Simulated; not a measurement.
# Relaxation of Ta2NbSe4

The start is Ta2NbSe4, a borrowed structure type, volume estimated. Where does it settle when we relax cell and atoms, and what is it like there?

Computed, not measured: unnamed code, DFT, r2SCAN, no spin polarisation, plane waves, PAW.

## (1) The cell

It takes space group C2/m (No. 12, monoclinic). The conventional cell has a = 13.827 Å, b = 3.549 Å, c = 6.402 Å, α = 90.00°, β = 115.16°, γ = 90.00°. Se (site symmetry m) is surrounded by 2 Nb at 2.63 Å and 3 Ta at 2.78 to 2.85 Å. Nb (site symmetry 2/m) has 6 Se at 2.59 to 2.63 Å as nearest neighbours. Around Se (site symmetry m) lie 1 Nb at 2.59 Å and 3 Ta at 2.59 to 2.61 Å. Ta (site symmetry m) has 6 Se at 2.59 to 2.85 Å as nearest neighbours.

Structure file:

```
CELL_PARAMETERS angstrom
0.00000 3.54872 0.00000
4.05154 -1.77436 5.60163
3.09992 0.00000 -5.60163
ATOMIC_POSITIONS crystal
Se 0.63530 0.27060 0.97460
Se 0.36470 0.72940 0.02540
Nb 0.00000 0.00000 0.00000
Se 0.89900 0.79800 0.55400
Se 0.10100 0.20200 0.44600
Ta 0.25750 0.51500 0.32000
Ta 0.74250 0.48500 0.68000
```

The first density is read from a saved solution for the starting cell.

## (2) Relaxing

File input.yaml:

```yaml
crystal:
  lattice:
    - [0.0, 3.548718, 0.0]
    - [4.051543, -1.774359, 5.601633]
    - [3.099924, 0.0, -5.601633]
  atoms:
    - { symbol: Se, position: [0.6353, 0.2706, 0.9746] }
    - { symbol: Se, position: [0.3647, 0.7294, 0.0254] }
    - { symbol: Nb, position: [0.0, 0.0, 0.0] }
    - { symbol: Se, position: [0.899, 0.798, 0.554] }
    - { symbol: Se, position: [0.101, 0.202, 0.446] }
    - { symbol: Ta, position: [0.2575, 0.515, 0.32] }
    - { symbol: Ta, position: [0.7425, 0.485, 0.68] }
  symmetry: { tolerance: 0.0003 }
kpoints:
  mp_grid: { grid: [5, 5, 3], shift: [0, 0, 0] }
magnetization:
  spin_polarized: false
scf:
  occupations: { method: fermi_dirac }
  lower_state_search: "off"
hamiltonian:
  pseudopotentials: { kind: paw }
  xc: r2scan
basis:
  ecutwfc: 500
  fft_grid_basis: typed
relax:
  max_steps: 40
  cell: { p_target: 0.0 }
output:
  forces: true
  stress: true
  eigenvalues: true
  bader: true
  populations: true
  elf: true
  write_potential: true
  volumetric_format: npy
  dos:
    e_range: [-12, 8]
    de: 0.05
    projected: { site_lists: { Nb: [Nb], Se: [Se], Ta: [Ta] } }
  write_density: true
checkpoint:
  read: saved_state
```

Launch:

```console
$ dft run input.yaml --threads 2 --pin off --max-ram 3584MiB --backend cpu --events-out ev --progress --plain --runs-dir out
```

Log, shortened:

```text
Warning: RAYON_NUM_THREADS=2 ignored (pool sized by the plan → 2); use --threads N
[...]
Pseudopotentials: kind: paw
Pseudopotential: Se, paw, valence charge 16, recommended cutoff 500 eV (meta_gga), Se.paw
Pseudopotential: Nb, paw, valence charge 13, recommended cutoff 500 eV (meta_gga), Nb.paw
Pseudopotential: Ta, paw, valence charge 13, recommended cutoff 500 eV (meta_gga), Ta.paw
Functional definition: r2SCAN
[...]
Crystal: 7 atoms, lattice volume = 142.161 Å³
Basis set: ecut = 500 eV, 3619 PW (Γ), exchange–correlation on 108×216×192 points (64 copies of the dense FFT grid, shifted against one another)
Bands: 62, of which v1, the nominal top of the filled ones, is band 52 counted from 1 (51 counted from 0)
Symmetry: 4 space group operations
Space group: C2/m (ITA 12), of the structure as read, at distance tolerance 1.6e-3 Å
k-points: 24 of 75
[...]
SCF iter   1: F=-46370.390867 eV  HF=-46370.389667 eV  |F-HF|=1.20e-3  |Δ(HF+E_count)|=         —  Δρ=1.04e-3  dr2=2.61e-3  dr2_τ=1.88e-3  ethr=2.31e-6  ⟨swp⟩=2.2  Hψ=8895  notcnv=0
[...]
relax step   1: F+E_penalty+E_count = -46370.39299386 eV  Δ(F+E_penalty+E_count) = +0.000e0 eV  max|allowed force component| = 9.560e-1 eV/Å  Δτ_max = 0.0000 Å  P = -2.816 GPa  Ω = 142.161 Å³  (6 SCF iters, dr2 threshold 1.00e-7 eV, accepted)
[...]
relax step   3: F+E_penalty+E_count = -46370.61153182 eV  Δ(F+E_penalty+E_count) = -2.185e-1 eV  max|allowed force component| = 2.955e-1 eV/Å  Δτ_max = 0.0515 Å  P = -0.910 GPa  Ω = 140.226 Å³  energy of the carried Pulay correction = +3.809e-4 eV  (12 SCF iters, accepted)
[...]
relax step   4: F+E_penalty+E_count = -46370.65917928 eV  Δ(F+E_penalty+E_count) = -4.765e-2 eV  max|allowed force component| = 1.601e-1 eV/Å  Δτ_max = 0.0197 Å  P = +0.496 GPa  Ω = 139.019 Å³  energy of the carried Pulay correction = +6.211e-4 eV  (7 SCF iters, dr2 threshold 7.00e-7 eV, accepted)
[...]
SCF iter   4: F=-46370.662876 eV  HF=-46370.662904 eV  |F-HF|=2.81e-5  |Δ(HF+E_count)|=   1.33e-5  Δρ=8.80e-5  dr2=3.30e-5  dr2_τ=7.44e-7  ethr=1.62e-7  ⟨swp⟩=2.0  Hψ=1871  notcnv=0
```

## (3) More of the same log

Output, continued:

```text
SCF iter   5: F=-46370.662902 eV  HF=-46370.662903 eV  |F-HF|=1.06e-6  |Δ(HF+E_count)|=   1.51e-6  Δρ=2.49e-5  dr2=1.46e-6  dr2_τ=3.46e-8  ethr=3.20e-8  ⟨swp⟩=2.3  Hψ=2622  notcnv=0
SCF iter   6: F=-46370.662903 eV  HF=-46370.662903 eV  |F-HF|=8.04e-8  |Δ(HF+E_count)|=   3.68e-8  Δρ=1.12e-5  dr2=2.09e-7  dr2_τ=6.74e-9  ethr=6.80e-10  ⟨swp⟩=10.7  Hψ=13492  notcnv=0
SCF 5 converged in 6 iterations: F = -46370.662903 eV  dr2 = 2.09e-7
relax step   5: F+E_penalty+E_count = -46370.66290262 eV  Δ(F+E_penalty+E_count) = -3.723e-3 eV  max|allowed force component| = 6.843e-2 eV/Å  Δτ_max = 0.0086 Å  P = +0.114 GPa  Ω = 139.087 Å³  energy of the carried Pulay correction = +6.075e-4 eV  (6 SCF iters, dr2 threshold 7.00e-7 eV, accepted)
Crystal: 7 atoms, lattice volume = 139.086 Å³
iter 1 solved again at ethr=1.19e-6 eV; its pass at ethr=3.10e-3 eV (dr2=1.23e-3 eV) is discarded
SCF iter   1: F=-46370.662634 eV  HF=-46370.662892 eV  |F-HF|=2.58e-4  |Δ(HF+E_count)|=         —  Δρ=6.27e-4  dr2=1.22e-3  dr2_τ=1.72e-3  ethr=1.19e-6  ⟨swp⟩=2.0  Hψ=6279  notcnv=0
preconditioner: auto → LDOS  [metal: Δε(μ)=0.021 eV  Ē_g=8.524 eV  σ=0.100 eV  W_gap=0.05  n_scr=40 (ndim 8)  ℏωp=19.7 eV  f_vac=0.017  D(μ)=3.79/eV (n_scr^D=24)  β→1.0]
SCF iter   2: F=-46370.663137 eV  HF=-46370.663657 eV  |F-HF|=5.20e-4  |Δ(HF+E_count)|=   7.65e-4  Δρ=3.89e-4  dr2=6.32e-4  dr2_τ=2.77e-5  ethr=1.18e-6  ⟨swp⟩=2.0  Hψ=2290  notcnv=0
SCF iter   3: F=-46370.663497 eV  HF=-46370.663512 eV  |F-HF|=1.45e-5  |Δ(HF+E_count)|=   1.45e-4  Δρ=1.03e-4  dr2=2.46e-5  dr2_τ=1.45e-6  ethr=6.13e-7  ⟨swp⟩=2.0  Hψ=2189  notcnv=0
SCF iter   4: F=-46370.663514 eV  HF=-46370.663517 eV  |F-HF|=3.82e-6  |Δ(HF+E_count)|=   5.71e-6  Δρ=3.68e-5  dr2=4.94e-6  dr2_τ=1.39e-7  ethr=2.38e-8  ⟨swp⟩=2.0  Hψ=1881  notcnv=0
SCF iter   5: F=-46370.663517 eV  HF=-46370.663517 eV  |F-HF|=1.24e-7  |Δ(HF+E_count)|=   1.55e-8  Δρ=1.00e-5  dr2=2.17e-7  dr2_τ=9.69e-9  ethr=2.84e-10  ⟨swp⟩=9.1  Hψ=11167  notcnv=0
SCF 6 converged in 5 iterations: F = -46370.663517 eV  dr2 = 2.17e-7
relax step   6: F+E_penalty+E_count = -46370.66351718 eV  Δ(F+E_penalty+E_count) = -6.146e-4 eV  max|allowed force component| = 9.599e-3 eV/Å  Δτ_max = 0.0046 Å  P = +0.029 GPa  Ω = 139.086 Å³  energy of the carried Pulay correction = +6.077e-4 eV  (5 SCF iters, dr2 threshold 2.93e-7 eV, accepted)
Crystal: 7 atoms, lattice volume = 139.124 Å³
iter 1 solved again at ethr=7.10e-8 eV; its pass at ethr=3.10e-3 eV (dr2=7.31e-5 eV) is discarded
SCF iter   1: F=-46370.663491 eV  HF=-46370.663464 eV  |F-HF|=2.73e-5  |Δ(HF+E_count)|=         —  Δρ=1.96e-4  dr2=7.20e-5  dr2_τ=1.76e-4  ethr=7.10e-8  ⟨swp⟩=2.1  Hψ=6188  notcnv=0
preconditioner: auto → LDOS  [metal: Δε(μ)=0.020 eV  Ē_g=8.521 eV  σ=0.100 eV  W_gap=0.05  n_scr=40 (ndim 8)  ℏωp=19.7 eV  f_vac=0.017  D(μ)=3.79/eV (n_scr^D=24)  β→1.0]
SCF iter   2: F=-46370.663526 eV  HF=-46370.663555 eV  |F-HF|=2.92e-5  |Δ(HF+E_count)|=   9.12e-5  Δρ=1.15e-4  dr2=3.81e-5  dr2_τ=1.43e-6  ethr=6.99e-8  ⟨swp⟩=2.0  Hψ=2762  notcnv=0
SCF iter   3: F=-46370.663543 eV  HF=-46370.663544 eV  |F-HF|=7.11e-7  |Δ(HF+E_count)|=   1.11e-5  Δρ=2.57e-5  dr2=1.42e-6  dr2_τ=5.59e-8  ethr=3.70e-8  ⟨swp⟩=2.0  Hψ=2219  notcnv=0
SCF iter   4: F=-46370.663541 eV  HF=-46370.663542 eV  |F-HF|=1.51e-7  |Δ(HF+E_count)|=   2.14e-6  Δρ=9.21e-6  dr2=2.24e-7  dr2_τ=5.68e-9  ethr=1.38e-9  ⟨swp⟩=2.0  Hψ=1881  notcnv=0
SCF iter   5: F=-46370.663542 eV  HF=-46370.663542 eV  |F-HF|=1.88e-8  |Δ(HF+E_count)|=   1.00e-8  Δρ=3.15e-6  dr2=2.89e-8  dr2_τ=6.13e-10  ethr=2.18e-10  ⟨swp⟩=2.0  Hψ=1917  notcnv=0
SCF iter   6: F=-46370.663542 eV  HF=-46370.663542 eV  |F-HF|=2.53e-9  |Δ(HF+E_count)|=   1.00e-9  Δρ=1.31e-6  dr2=4.14e-9  dr2_τ=1.41e-10  ethr=1.50e-11  ⟨swp⟩=8.5  Hψ=8875  notcnv=0
SCF 7 converged in 6 iterations: F = -46370.663542 eV  dr2 = 4.14e-9
relax step   7: F+E_penalty+E_count = -46370.66354159 eV  Δ(F+E_penalty+E_count) = -2.440e-5 eV  max|allowed force component| = 4.634e-3 eV/Å  Δτ_max = 0.0025 Å  P = -0.016 GPa  Ω = 139.124 Å³  energy of the carried Pulay correction = +6.002e-4 eV  (6 SCF iters, dr2 threshold 1.55e-8 eV, accepted)
Basis set: ecut = 500 eV, 3523 PW (Γ), exchange–correlation on 100×216×192 points (64 copies of the dense FFT grid, shifted against one another)
Initial wavefunctions: pseudopotential atomic-orbital guess (no wavefunctions were taken with the density)
iter 1 solved again at ethr=2.98e-8 eV; its pass at ethr=3.10e-3 eV (dr2=3.07e-5 eV) is discarded
SCF iter   1: F=-46370.663174 eV  HF=-46370.662957 eV  |F-HF|=2.17e-4  |Δ(HF+E_count)|=         —  Δρ=1.70e-4  dr2=1.82e-6  dr2_τ=1.49e-5  ethr=2.98e-8  ⟨swp⟩=4.2  Hψ=10338  notcnv=0
SCF iter   2: F=-46370.663176 eV  HF=-46370.663176 eV  |F-HF|=7.67e-9  |Δ(HF+E_count)|=   2.19e-4  Δρ=7.89e-6  dr2=4.08e-8  dr2_τ=8.03e-9  ethr=1.76e-9  ⟨swp⟩=2.0  Hψ=2693  notcnv=0
SCF iter   3: F=-46370.663176 eV  HF=-46370.663176 eV  |F-HF|=6.72e-9  |Δ(HF+E_count)|=   6.21e-9  Δρ=2.56e-6  dr2=9.64e-9  dr2_τ=6.43e-10  ethr=3.96e-11  ⟨swp⟩=2.0  Hψ=2736  notcnv=0
SCF iter   4: F=-46370.663176 eV  HF=-46370.663176 eV  |F-HF|=5.82e-11  |Δ(HF+E_count)|=   2.57e-9  Δρ=5.49e-7  dr2=3.83e-10  dr2_τ=7.21e-11  ethr=9.35e-12  ⟨swp⟩=2.0  Hψ=2682  notcnv=0
SCF iter   5: F=-46370.663176 eV  HF=-46370.663176 eV  |F-HF|=1.02e-10  |Δ(HF+E_count)|=  1.16e-10  Δρ=2.36e-7  dr2=1.29e-10  dr2_τ=6.27e-12  ethr=1.00e-12  ⟨swp⟩=7.5  Hψ=7539  notcnv=0
SCF iter   6: F=-46370.663176 eV  HF=-46370.663176 eV  |F-HF|=7.28e-12  |Δ(HF+E_count)|=  2.18e-11  Δρ=7.78e-8  dr2=1.57e-11  dr2_τ=2.82e-13  ethr=1.00e-12  ⟨swp⟩=6.0  Hψ=6893  notcnv=0
SCF 8 converged in 6 iterations: F = -46370.663176 eV  dr2 = 1.57e-11
relax step   8: F+E_penalty+E_count = -46370.66317593 eV  Δ(F+E_penalty+E_count) = +3.657e-4 eV  max|allowed force component| = 4.685e-3 eV/Å  Δτ_max = 0.0000 Å  P = -0.016 GPa  Ω = 139.124 Å³  stress off target by 3.51e-2 GPa  SCF on the basis re-selected at this cell (its energy is not comparable with the rows above)  (6 SCF iters)
basis re-selected at this cell: Δ(F+E_penalty+E_count) = +3.657e-4 eV, ΔP = -0.001 GPa vs the last step (what re-selecting the basis moved, of the pressure what is left beyond the Pulay correction that the steps carried, after the strain that the cell walked since its last selection, with what the two solves' SCF thresholds leave and, on support functions, any second-order correction that the steps lacked; it is no measure of the basis error at this ecutwfc). The dense FFT grid was sized anew with the basis: this SCF ran on 25×54×48 points, the steps before it on 27×54×48, so part of this shift can come from that change (see relax.cell in the input reference). This SCF's stress stands 3.51e-2 GPa from its target on what of the cell is left free (relax.cell.stress_tol is 5.00e-2 GPa) and its largest allowed force component is 4.68e-3 eV/Å (relax.f_tol is 1.00e-2 eV/Å): within both
SCF converged after 6 iterations
Free energy (F): -46370.663176 eV
Harris-Foulkes:  -46370.663176 eV  (|F-HF|=7.28e-12)
Internal energy: -46370.540162 eV  (E = F + TS)
E sigma→0 (E₀):  -46370.601669 eV
Entropy (-TS):   -0.123014 eV (-17.573 meV/atom)
Fermi energy:    14.127002 eV
--- Per-component energies (eV) ---
  E_band       = -1773.688423
  E_kinetic    = 1609.089676
  E_local      = -11058.497233  (includes V_loc(G=0)·N_el)
  E_nonlocal   = -2230.656755
  E_hartree    = 5239.642374
  E_xc         = -974.845928
  E_vxc        = -1106.797108  (∫ρ·V_xc dr)
  E_paw        = -27637.596459  (= ΣΔE_a)
  E_vpaw       = 476.699709  (= ΣTr[D̂ρ^β])
  E_aug_tail   = -0.000666  (compensation charges beyond the density's cutoff)
  E_vtau       = 57.189240  (kinetic-family band-sum trace: ∫τ·v_τ [+ j·A + Jᵃ·Aᵃ] dr)
  E_ewald      = -11308.911099
  E_core_change = -8.764072  (= ΣΔE_core)
  E_smearing   = -0.123014  (= −TS)
  E_closure    = 0.000000  (closes the sum)
  Σ components = -46370.663176   (vs F -46370.663176, Δ=0.00e0)
--- Forces (eV/Å), atoms counted from 1 ---
  atom   1  Se     0.00468469    -0.00000000    -0.00462843
  atom   2  Se    -0.00468469     0.00000000     0.00462843
  atom   3  Nb     0.00000000    -0.00000000     0.00000000
  atom   4  Se    -0.00350710    -0.00000000     0.00057138
  atom   5  Se     0.00350710     0.00000000    -0.00057138
  atom   6  Ta     0.00021396     0.00000000     0.00302989
  atom   7  Ta    -0.00021396    -0.00000000    -0.00302989
  max |Σ_I F_I| component: 4.61e-19 eV/Å
--- Stress (GPa, compression-positive) ---
       -0.009383      -0.000000       0.012758
       -0.000000      -0.010812      -0.000000
        0.012757      -0.000000      -0.028755
  P = ⅓ Tr σ = -0.0163 GPa (-0.163 kbar)
--- Band table (eV; the first three rows and the last of 24) ---
  k-point 0: bands = ["-56.0891", "-56.0332", "-43.2334", "-35.1714", "-35.1707", "-35.1662", "-35.1658", "-35.1584", "-35.1576", "-35.1543", "-35.1541", "-35.1514", "-35.1510", "-35.0854", "-35.0827", "-35.0739", "-35.0735", "-35.0671", "-35.0670", "-35.0514", "-35.0513", "-35.0501", "-35.0500", "-22.2111", "-22.0788", "-21.9867", "-21.9536", "-21.7544", "-21.6745", "-18.7053", "-18.6221", "-18.4480", "-1.8530", "-0.3723", "-0.3109", "-0.1999", "6.5530", "7.1058", "7.5581", "9.2534", "9.4998", "10.5705", "10.7839", "10.8943", "11.7373", "11.8170", "11.9122", "12.1852", "12.4463", "13.0706", "13.2831", "14.0260", "14.7562", "14.8091", "15.5067", "15.7113", "16.5501", "17.2815", "17.4930", "17.6602", "17.7601", "17.8286"]
  k-point 1: bands = ["-56.0891", "-56.0333", "-43.2334", "-35.1714", "-35.1707", "-35.1662", "-35.1658", "-35.1584", "-35.1576", "-35.1543", "-35.1541", "-35.1514", "-35.1510", "-35.0856", "-35.0825", "-35.0738", "-35.0736", "-35.0671", "-35.0670", "-35.0516", "-35.0511", "-35.0501", "-35.0500", "-22.2035", "-22.0763", "-21.9860", "-21.9561", "-21.7551", "-21.6829", "-18.7060", "-18.6222", "-18.4480", "-1.4992", "-0.7489", "-0.4147", "-0.2238", "6.9365", "7.7203", "7.7894", "9.2922", "9.6019", "9.9988", "10.2759", "10.5320", "11.0666", "11.4582", "11.7530", "11.9974", "12.7344", "12.7676", "13.3646", "14.1855", "14.9708", "15.1568", "15.3107", "15.7562", "16.6201", "16.8163", "17.1011", "17.3814", "17.9298", "18.6994"]
  k-point 2: bands = ["-56.0891", "-56.0332", "-43.2334", "-35.1715", "-35.1707", "-35.1662", "-35.1658", "-35.1585", "-35.1576", "-35.1544", "-35.1540", "-35.1514", "-35.1510", "-35.0852", "-35.0829", "-35.0739", "-35.0734", "-35.0673", "-35.0668", "-35.0515", "-35.0513", "-35.0501", "-35.0500", "-22.2111", "-22.0782", "-21.9867", "-21.9541", "-21.7544", "-21.6745", "-18.7056", "-18.6221", "-18.4480", "-1.7427", "-0.5258", "-0.3314", "-0.2070", "6.8987", "7.0044", "7.7984", "9.2340", "9.3883", "10.5369", "10.7881", "10.9058", "10.9411", "11.7876", "11.8315", "12.0864", "12.8288", "12.8559", "13.2493", "14.2651", "14.8906", "14.9317", "15.0899", "16.3924", "16.4004", "16.8892", "17.4965", "17.5645", "17.9880", "18.1429"]
  k-point 23: bands = ["-56.0641", "-56.0469", "-43.2191", "-35.1722", "-35.1715", "-35.1646", "-35.1645", "-35.1582", "-35.1577", "-35.1552", "-35.1544", "-35.1497", "-35.1496", "-35.0851", "-35.0825", "-35.0740", "-35.0736", "-35.0679", "-35.0676", "-35.0508", "-35.0507", "-35.0487", "-35.0482", "-22.2239", "-22.2057", "-22.0100", "-21.9738", "-21.7851", "-21.7123", "-18.6788", "-18.6550", "-18.5931", "-0.4025", "-0.1320", "0.0270", "0.1466", "7.3036", "7.3502", "8.0343", "8.3752", "8.9766", "9.2803", "9.6698", "9.7278", "9.8992", "10.3140", "10.6008", "11.1213", "12.4696", "12.6068", "13.5585", "13.9982", "15.4254", "15.6885", "16.1623", "16.6227", "17.0515", "17.2814", "17.7255", "17.9088", "18.2136", "18.2324"]
--- Relaxed structure (7 steps of the walk, 6 accepted, 1 SCFs on fresh bases) ---
  F+E_penalty+E_count = -46370.66317593 eV   max|allowed force component| = 4.685e-3 eV/Å   (the final SCF, on the basis selected at the relaxed cell)
  cell:  # Å, volume = 139.1237 Å³
    - [0.0, 3.3758165814418755, 0.0]
    - [4.254815541642976, -1.6879082907209377, 5.675014321963328]
    - [3.094465495613668, 0.0, -5.558575991280654]
  atoms:
    - { symbol: Se, position: [0.6398785194643956, 0.27975703892879117, 0.9728217869165394] }
    - { symbol: Se, position: [0.36012148053560444, 0.7202429610712089, 0.027178213083460412] }
    - { symbol: Nb, position: [1.9382552318765292e-35, 0.0, 0.0] }
    - { symbol: Se, position: [0.8969626192693536, 0.7939252385387072, 0.5535733470143479] }
    - { symbol: Se, position: [0.10303738073064642, 0.20607476146129283, 0.4464266529856521] }
    - { symbol: Ta, position: [0.25497881334696554, 0.5099576266939311, 0.32341543963607877] }
    - { symbol: Ta, position: [0.7450211866530345, 0.49004237330606887, 0.6765845603639212] }
--- Löwdin populations: 7 sites ---
  site symbol       q [e]
     0     Se     16.2235
     1     Se     16.2235
     2     Nb     12.7461
     3     Se     16.1106
     4     Se     16.1106
     5     Ta     12.5924
     6     Ta     12.5924
  spilling = 0.003893 (of n_electrons = 103.000000)
--- Bader charges: 7 sites ---
  site symbol  charge [e]  shift [e]
     0     Se     -1.0406     0.0018
     1     Se     -1.0406     0.0018
     2     Nb      1.3439     0.0015
     3     Se     -0.9153     0.0038
     4     Se     -0.9153     0.0038
     5     Ta      1.2839     0.0048
     6     Ta      1.2839     0.0048
  estimated error of the sums over rays = 7.3e-4 e
```

Wall time 3.8 min (2 threads of Arm Neoverse V1, shared host); peak memory 0.9 GiB.

The steps of the relaxation:

| step | energy from step 1 (eV/cell) | largest force component (eV/Å) | pressure (GPa) | volume (Å³) |
| --- | --- | --- | --- | --- |
| 1 | 0.0000 | 0.9560 | -2.82 | 142.16 |
| 2x | 0.1034 | 2.4653 | 5.87 | 135.18 |
| 3 | -0.2185 | 0.2955 | -0.91 | 140.23 |
| 4 | -0.2662 | 0.1601 | 0.50 | 139.02 |
| 5 | -0.2699 | 0.0684 | 0.11 | 139.09 |
| 6 | -0.2705 | 0.0096 | 0.03 | 139.09 |
| 7 | -0.2705 | 0.0046 | -0.02 | 139.12 |
| 8 | -0.2702 | 0.0047 | -0.02 | 139.12 |

Step 1 is the start. Step 8 repeats the geometry before on a plane-wave basis chosen anew for that cell, so the energy can jump there without any move; the table keeps such jumps. 1 step was tried and not accepted (marked x).

| input's cell | before | after | change |
| --- | --- | --- | --- |
| a (Å) | 3.549 | 3.376 | -4.9 % |
| b (Å) | 7.137 | 7.291 | +2.2 % |
| c (Å) | 6.402 | 6.362 | -0.6 % |
| α (°) | 114.32 | 113.34 | -0.98° |
| γ (°) | 104.39 | 103.39 | -1.01° |
| volume (Å³/atom) | 20.31 | 19.87 | -2.1 % |

The largest move, 0.07 Å, apart from the change of the cell, is shared by several atoms, Se1 among them.

## (4) Total and projected density of states

Counts of states in windows (eV from the Fermi level; tetrahedra), total and projected:

| from | to | total | Nb d | Se p | Ta d |
| --- | --- | --- | --- | --- | --- |
| -8.0 | -7.0 | 0.25 | 0.01 | 0.15 | 0.03 |
| -7.0 | -6.0 | 4.93 | 0.34 | 3.22 | 0.66 |
| -6.0 | -5.0 | 3.80 | 0.31 | 2.59 | 0.63 |
| -5.0 | -4.0 | 6.00 | 0.61 | 4.05 | 0.98 |
| -4.0 | -3.0 | 6.55 | 0.48 | 4.65 | 1.15 |
| -3.0 | -2.0 | 2.45 | 0.24 | 1.56 | 0.56 |
| -2.0 | -1.0 | 3.83 | 0.51 | 0.74 | 2.40 |
| -1.0 | 0.0 | 3.03 | 1.43 | 0.38 | 1.06 |
| 0.0 | 1.0 | 3.43 | 1.72 | 0.40 | 1.13 |
| 1.0 | 2.0 | 3.43 | 1.20 | 0.40 | 1.51 |
| 2.0 | 3.0 | 5.71 | 1.18 | 0.90 | 2.90 |

## (5) Atomic charges

By element, from the tables in the log (a charge is positive for electrons lost): Löwdin charges also hold the electrons that the projection spills.

| element | atoms | Bader charge (e) | Bader volume (Å³) | Löwdin charge (e) |
| --- | --- | --- | --- | --- |
| Se | 4 | -1.04 to -0.92 | 23.6 to 23.8 | -0.22 to -0.11 |
| Nb | 1 | +1.34 | 15.2 | +0.25 |
| Ta | 2 | +1.28 | 14.6 | +0.41 |

The Löwdin projection spills 0.4 % of the electrons and depends on the orbitals chosen; where it disagrees with Bader's partition, neither is an observable.

## (6) Real-space fields

Maps in the plane spanned by a and b at height 0.000 along c (axes of the input's cell), one cell: a runs left to right (10 points from zero), b bottom to top (22 points), 103° apart. Near the nuclei they are pseudo-fields.

Valence density. Ten steps from '0' (0.08 e/Å³) to '9' (27.50 e/Å³), finer at the low end (step k begins (100^(k/10) - 1)/99 of the way up):
```
6531000256
5311111135
2111111112
1122332110
1235752100
1259963100
1269952100
1245531000
0122210000
0011100000
0000000000
0000001110
0000012221
1000135542
1001259962
1001369952
1001257532
1011233221
2211111111
5531111113
6652000135
5652000256
```

ELF. Ten even steps from '0' (0.07) to '9' (0.80):
```
6961231388
9612552159
2137886213
1599999610
5997589831
7982169832
8972289712
7997898402
5899985101
2577630000
0122101221
2000036775
5101589998
7204898799
8217982279
7238961289
5138985799
1016999995
2312688731
9951255216
6883132169
0693131396
```

Atoms within 0.2 Å of the plane, in fractions of a and b: Se at (0.64, 0.28), Se at (0.36, 0.72), Nb at (0.00, 0.00).

Scans along the contacts give these minima of the density:

| contact | length (Å) | minimum at (fraction) | density (e/Å³) | ELF |
| --- | --- | --- | --- | --- |
| Se4–Ta7 | 2.575 | 0.53 | 0.441 | 0.27 |
| Nb3–Se4 | 2.612 | 0.47 | 0.393 | 0.24 |
| Ta6–Ta7 | 2.859 | 0.50 | 0.381 | 0.48 |

```
fraction  Se4–Ta7  Nb3–Se4  Ta6–Ta7
     0.2     5.35     4.14     3.71
     0.3     1.18     1.62     1.36
     0.4     0.64    0.513     0.48
     0.5    0.453    0.407    0.381
     0.6    0.558    0.617     0.48
     0.7     1.81     1.17     1.36
     0.8     4.02     5.15     3.71
```

(Smooth valence density in e/Å³ at fractions of each contact.)

[end of part 1 of 2]
